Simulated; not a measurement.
# TaSeF: from a guess to a relaxed structure

Aim: relax a trial structure of TaSeF and see where it ends.

Computed with an electronic-structure code (DFT PBE+D3(BJ), scalar-relativistic, plane waves, PAW, unless a step's input says otherwise).

## (1) The structure to begin with

Symmetry: P3m1, No. 156, trigonal system. Conventional cell: a = 3.177 Å, b = 3.177 Å, c = 3.676 Å, α = 90.00°, β = 90.00°, γ = 120.00°. Around Ta (site symmetry 3m) lie 3 F at 1.89 Å and 3 Se at 2.25 Å. Se (site symmetry 3m) has 3 Ta at 2.25 Å as nearest neighbours. Around F (site symmetry 3m) lie 3 Ta at 1.89 Å.

As a file:

```cif
data_structure
_symmetry_space_group_name_H-M 'P 1'
_symmetry_Int_Tables_number 1
_cell_length_a 3.1774
_cell_length_b 3.1774
_cell_length_c 3.6760
_cell_angle_alpha 90.000
_cell_angle_beta 90.000
_cell_angle_gamma 120.000
_cell_volume 32.14
loop_
_atom_site_label
_atom_site_type_symbol
_atom_site_fract_x
_atom_site_fract_y
_atom_site_fract_z
_atom_site_occupancy
Ta1 Ta 0.66667 0.33333 0.35603 1
Se1 Se 0.00000 0.00000 0.00000 1
F1 F 0.33333 0.66667 0.48273 1
```

Recipe of the guess: close-packed anion layers stacked AB|A, with sites between them filled layer by layer (P3m1, No. 156). The dimensions are guesses.

## (2) The guess as it stands, on a coarse mesh

Input file input.yaml:

```yaml
crystal:
  lattice:
    - [3.17737709, 0.0, 0.0]
    - [-1.58868855, 2.75168928, 0.0]
    - [0.0, 0.0, 3.67598269]
  atoms:
    - { symbol: Ta, position: [0.66666667, 0.33333333, 0.35602817] }
    - { symbol: Se, position: [0.0, 0.0, 0.0] }
    - { symbol: F, position: [0.33333333, 0.66666667, 0.48273235] }
basis:
  ecutwfc: 420
kpoints:
  mp_grid: { grid: [6, 6, 6] }
hamiltonian:
  xc: pbe
  dispersion: d3bj
scf:
  occupations: { method: gaussian, width: 0.1 }
  lower_state_search: "off"
output:
  forces: true
  stress: true
  eigenvalues: true
```

Run with:

```bash
$ dft run input.yaml --threads 1 --pin off --max-ram 2048MiB --backend cpu --events-out ev --progress --plain --runs-dir out
```

The program printed, cut to the lines that bear on the results:

```text
Warning: RAYON_NUM_THREADS=1 ignored (pool sized by the plan → 1); use --threads N
[...]
Pseudopotentials: kind: paw
Pseudopotential: Ta, paw, valence charge 13, recommended cutoff 420 eV (normal), Ta.paw
Pseudopotential: Se, paw, valence charge 16, recommended cutoff 420 eV (normal), Se.paw
Pseudopotential: F, paw, valence charge 7, recommended cutoff 420 eV (normal), F.paw
Functional definition: PBE
[...]
Crystal: 3 atoms, lattice volume = 32.140 Å³
Basis set: ecut = 420 eV, 625 PW (Γ), exchange–correlation on 48×48×50 points (8 copies of the dense FFT grid, shifted against one another)
Bands: 22, of which v1, the nominal top of the filled ones, is band 18 counted from 1 (17 counted from 0)
Symmetry: 6 space group operations
[...]
SCF iter   8: F=-16205.154969 eV  HF=-16205.154969 eV  |F-HF|=9.11e-10  |Δ(HF+E_count)|=   4.93e-9  Δρ=5.58e-6  dr2=4.06e-9  ethr=2.78e-10  ⟨swp⟩=5.5  Hψ=2909  notcnv=0
[...]
SCF converged after 8 iterations
Free energy (F): -16205.154969 eV
[...]
E sigma→0 (E₀):  -16205.152699 eV
Entropy (-TS):   -0.004540 eV (-1.513 meV/atom)
Fermi energy:    23.306825 eV
[...]
--- Forces (eV/Å), atoms counted from 1 ---
  atom   1  Ta     0.00000000     0.00000000     4.58155648
  atom   2  Se    -0.00000000    -0.00000000   -10.49480819
  atom   3  F      0.00000000     0.00000000     5.91316012
[...]
--- Stress (GPa, compression-positive) ---
      161.189220       0.000000       0.000000
        0.000000     161.189220       0.000000
        0.000000       0.000000     117.087432
  P = ⅓ Tr σ = 146.4886 GPa (1464.886 kbar)
--- Band table (eV; the first three rows and the last of 34) ---
[... band rows left out ...]
[...]
```

It took 3.3 s on 1 thread of Arm Neoverse V1, shared host; peak memory 0.31 GiB.

Read-out: pressure 146.5 GPa, largest force 10.49 eV/Å, gap on this mesh none (metal). A cheap, loose relaxation comes first.

## (3) Spin check on a coarse mesh

input.yaml, as its differences from that of step 2:

```diff
@@ -6,3 +6,3 @@
   atoms:
-    - { symbol: Ta, position: [0.66666667, 0.33333333, 0.35602817] }
+    - { symbol: Ta, position: [0.66666667, 0.33333333, 0.35602817], spin: 1.0 }
     - { symbol: Se, position: [0.0, 0.0, 0.0] }
@@ -23 +23,4 @@
   eigenvalues: true
+  populations: true
+magnetization:
+  spin_polarized: true
```

Run with:

```bash
$ dft run input.yaml --threads 1 --pin off --max-ram 2048MiB --backend cpu --events-out ev --progress --plain --runs-dir out
```

The program printed, cut to the lines that bear on the results:

```text
[...]
SCF converged after 16 iterations
Magnetization: -0.0000 μB (18.0000 up, 18.0000 down)
Absolute magnetization: 0.0000 μB (∫|ρ↑−ρ↓|, with the PAW one-centre terms)
Spin contamination: 0.0000 ħ² per cell (⟨S²⟩ above its minimum at these occupations)
[...]
      161.188998       0.000000       0.000000
        0.000000     161.188998       0.000000
        0.000000       0.000000     117.087483
  P = ⅓ Tr σ = 146.4885 GPa (1464.885 kbar)
--- Band table (eV; the first three rows and the last of 68) ---
[... band rows left out ...]
[...]
--- Löwdin populations: 3 sites ---
  site symbol       q [e]    m [muB]
     0     Ta     12.6071    -0.0000
     1     Se     15.9348     0.0000
     2      F      7.2650     0.0000
  spilling = 0.005365 (of n_electrons = 36.000000)
```

Run time: 11 s. Hardware: 1 thread of Arm Neoverse V1, shared host; peak memory 0.33 GiB.

By site:

| atom | Löwdin electrons |
| --- | --- |
| Ta1 | 12.61 |
| Se2 | 15.93 |
| F3 | 7.26 |

The Löwdin counts miss 0.19 of the 36 electrons, which the atomic orbitals do not span, so they are no charges.

The same cell is solved with trial moments on Ta. The largest site moment that stays is 0.00 μB and the cell's total 0.00 μB. The workflow keeps spin only above 0.25 μB on a site, so the next run goes without spin.

[end of part 1 of 3]
